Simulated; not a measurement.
**Al3GaO6: one candidate of a structure search**

The task: take a trial cell of Al3GaO6 to zero force and stress, then test the end with a random kick.

Program: an electronic-structure code. Level of theory: DFT PBE, scalar-relativistic, plane waves, PAW. These are calculated values, not measurements.

## Step 1: The system as given

The structure is triclinic, space group P1 (No. 1). Conventional cell: a = 3.383 Å, b = 4.125 Å, c = 8.583 Å, α = 90.00°, β = 90.00°, γ = 90.00°. Al (site symmetry 1) has 5 O at 1.84 to 2.34 Å and 1 Al at 2.28 Å as nearest neighbours. Around Al (site symmetry 1) lie 5 O at 2.02 to 2.29 Å and 1 Al at 2.28 Å. Around Al (site symmetry 1) lie 2 O at 1.47 to 1.96 Å. Ga (site symmetry 1) is surrounded by 2 O at 1.26 to 1.76 Å. O (site symmetry 1) is surrounded by 4 Al at 1.84 to 2.29 Å. O (site symmetry 1) is surrounded by 1 Ga at 1.26 Å and 1 Al at 1.47 Å. Around O (site symmetry 1) lie 2 Al at 2.23 to 2.25 Å. O (site symmetry 1) has 1 Al at 2.02 Å and 2 Ga at 2.31 to 2.32 Å as nearest neighbours. Only part of the 10 independent sites is listed.

As a file:

```cif
data_structure
_symmetry_space_group_name_H-M 'P1'
_symmetry_Int_Tables_number 1
_cell_length_a 3.3834
_cell_length_b 4.1250
_cell_length_c 8.5829
_cell_angle_alpha 90.000
_cell_angle_beta 90.000
_cell_angle_gamma 90.000
_cell_volume 119.79
loop_
_atom_site_label
_atom_site_type_symbol
_atom_site_symmetry_multiplicity
_atom_site_Wyckoff_symbol
_atom_site_fract_x
_atom_site_fract_y
_atom_site_fract_z
_atom_site_occupancy
Al1 Al 1 a 0.96930 0.71980 0.28620 1
Al2 Al 1 a 0.02180 0.55150 0.53800 1
Al3 Al 1 a 0.52270 0.40660 0.12740 1
Ga1 Ga 1 a 0.51450 0.79090 0.93480 1
O1 O 1 a 0.53440 0.79930 0.40990 1
O2 O 1 a 0.39110 0.72440 0.07000 1
O3 O 1 a 0.51750 0.22090 0.60130 1
O4 O 1 a 0.01210 0.75820 0.75070 1
O5 O 1 a 0.44020 0.21330 0.92150 1
O6 O 1 a 0.00780 0.17180 0.24850 1
```

The start is an ordering of an alloy on its end members' structure types: elements ordered on the sites of the Al2O3 type, Al/Ga on Al (P1, No. 1).

## Step 2: Probe: one point on a coarse mesh

The input, input.yaml:

```yaml
crystal:
  lattice:
    - [3.38343957, 0.0, 0.0]
    - [0.0, 4.12501856, 0.0]
    - [0.0, 0.0, 8.58286257]
  atoms:
    - { symbol: Al, position: [0.96929997, 0.7198, 0.28619999] }
    - { symbol: Al, position: [0.0218, 0.55150002, 0.53799999] }
    - { symbol: Al, position: [0.52270001, 0.4066, 0.1274] }
    - { symbol: Ga, position: [0.51450002, 0.79089999, 0.93480003] }
    - { symbol: O, position: [0.53439999, 0.79930001, 0.40990001] }
    - { symbol: O, position: [0.39109999, 0.72439998, 0.07] }
    - { symbol: O, position: [0.51749998, 0.2209, 0.6013] }
    - { symbol: O, position: [0.0121, 0.75819999, 0.7507] }
    - { symbol: O, position: [0.4402, 0.2133, 0.92150003] }
    - { symbol: O, position: [0.0078, 0.1718, 0.2485] }
basis:
  ecutwfc: 420
kpoints:
  mp_grid: { grid: [6, 4, 2] }
hamiltonian:
  xc: pbe
scf:
  occupations: { method: gaussian, width: 0.1 }
  lower_state_search: "off"
output:
  forces: true
  stress: true
  eigenvalues: true
```

Command:

```console
dft run input.yaml --threads 1 --pin off --max-ram 2560MiB --backend cpu --events-out ev --progress --plain --runs-dir out
```

What it wrote, cut to the lines that bear on the results:

```text
[...]
SCF converged after 12 iterations
Free energy (F): -8784.115280 eV
[...]
E sigma→0 (E₀):  -8784.102880 eV
Entropy (-TS):   -0.024800 eV (-2.480 meV/atom)
Fermi energy:    6.032693 eV
[...]
--- Forces (eV/Å), atoms counted from 1 ---
  atom   1  Al     1.11393843     4.08161009    -0.77971456
  atom   2  Al     0.12188925    -2.66031785     8.18150071
  atom   3  Al     2.11800270   -16.98453098     2.54745003
  atom   4  Ga    18.06834690    12.77986494   -58.10474048
  atom   5  O     -0.38720803    -1.81507756    -0.49903328
  atom   6  O    -21.70421380    -3.09979607    49.18602949
  atom   7  O     -0.10691139     2.92543282    -1.91396961
  atom   8  O     -0.25981114    -1.10990706     0.12734145
[...]
--- Stress (GPa, compression-positive) ---
       -6.430848      -0.148474     -24.862518
       -0.148480      26.345677     -34.127402
      -24.862510     -34.127409      83.186522
  P = ⅓ Tr σ = 34.3671 GPa (343.671 kbar)
--- Band table (eV; the first three rows and the last of 28) ---
[...]
```

Run time: 4.2 s. Hardware: 1 thread of AMD EPYC 9R45 (Zen 5), shared host; peak memory 0.44 GiB.

From the probe: pressure 34.4 GPa, largest force 62.18 eV/Å, gap on this mesh none (metal). A cheap, loose relaxation comes first.

## Step 3: Spin check on a coarse mesh

The input, input.yaml:

```yaml
crystal:
  lattice:
    - [3.38343957, 0.0, 0.0]
    - [0.0, 4.12501856, 0.0]
    - [0.0, 0.0, 8.58286257]
  atoms:
    - { symbol: Al, position: [0.96929997, 0.7198, 0.28619999] }
    - { symbol: Al, position: [0.0218, 0.55150002, 0.53799999] }
    - { symbol: Al, position: [0.52270001, 0.4066, 0.1274] }
    - { symbol: Ga, position: [0.51450002, 0.79089999, 0.93480003] }
    - { symbol: O, position: [0.53439999, 0.79930001, 0.40990001], spin: 1.0 }
    - { symbol: O, position: [0.39109999, 0.72439998, 0.07], spin: 1.0 }
    - { symbol: O, position: [0.51749998, 0.2209, 0.6013], spin: 1.0 }
    - { symbol: O, position: [0.0121, 0.75819999, 0.7507], spin: 1.0 }
    - { symbol: O, position: [0.4402, 0.2133, 0.92150003], spin: 1.0 }
    - { symbol: O, position: [0.0078, 0.1718, 0.2485], spin: 1.0 }
basis:
  ecutwfc: 420
kpoints:
  mp_grid: { grid: [6, 4, 2] }
hamiltonian:
  xc: pbe
scf:
  occupations: { method: gaussian, width: 0.1 }
  lower_state_search: "off"
output:
  forces: true
  stress: true
  eigenvalues: true
  populations: true
magnetization:
  spin_polarized: true
```

Command:

```console
dft run input.yaml --threads 1 --pin off --max-ram 2560MiB --backend cpu --events-out ev --progress --plain --runs-dir out
```

What it wrote, cut to the lines that bear on the results:

```text
[...]
SCF converged after 26 iterations
an eigenvalue changed by more than its tolerance at an iteration that met the thresholds in force, so the SCF went on 1 time: the last check found none over its tolerance
Magnetization: 0.9819 μB (29.4910 up, 28.5090 down)
Absolute magnetization: 1.2530 μB (∫|ρ↑−ρ↓|, with the PAW one-centre terms)
[...]
--- Löwdin populations: 10 sites ---
  site symbol       q [e]    m [muB]
     0     Al      2.1073    -0.0228
     1     Al      1.9275    -0.0668
     2     Al      1.8633    -0.0134
     3     Ga     11.9014    -0.0171
     4      O      6.6254     0.0323
     5      O      6.8042    -0.0056
     6      O      6.4267     0.7355
     7      O      6.5590     0.3376
     8      O      6.6702     0.0250
     9      O      6.6841    -0.0183
  spilling = 0.007429 (of n_electrons = 58.000000)
```

Run time: 19 s. Hardware: 1 thread of AMD EPYC 9R45 (Zen 5), shared host; peak memory 0.53 GiB.

By site:

| atom | moment in the atom's sphere (μB) | Löwdin electrons |
| --- | --- | --- |
| Al1 | 0.00 | 2.11 |
| Al2 | -0.01 | 1.93 |
| Al3 | 0.00 | 1.86 |
| Ga4 | 0.00 | 11.90 |
| O5 | 0.03 | 6.63 |
| O6 | 0.00 | 6.80 |
| O7 | 0.65 | 6.43 |
| O8 | 0.29 | 6.56 |
| O9 | 0.02 | 6.67 |
| O10 | -0.02 | 6.68 |

The Löwdin counts miss 0.43 of the 58 electrons, which the atomic orbitals do not span, so they are no charges.

The same cell is solved with trial moments on O. The largest site moment that stays is 0.65 μB and the cell's total 0.98 μB. The workflow keeps spin only above 0.25 μB on a site, so spin is kept from here on.

[end of part 1 of 4]
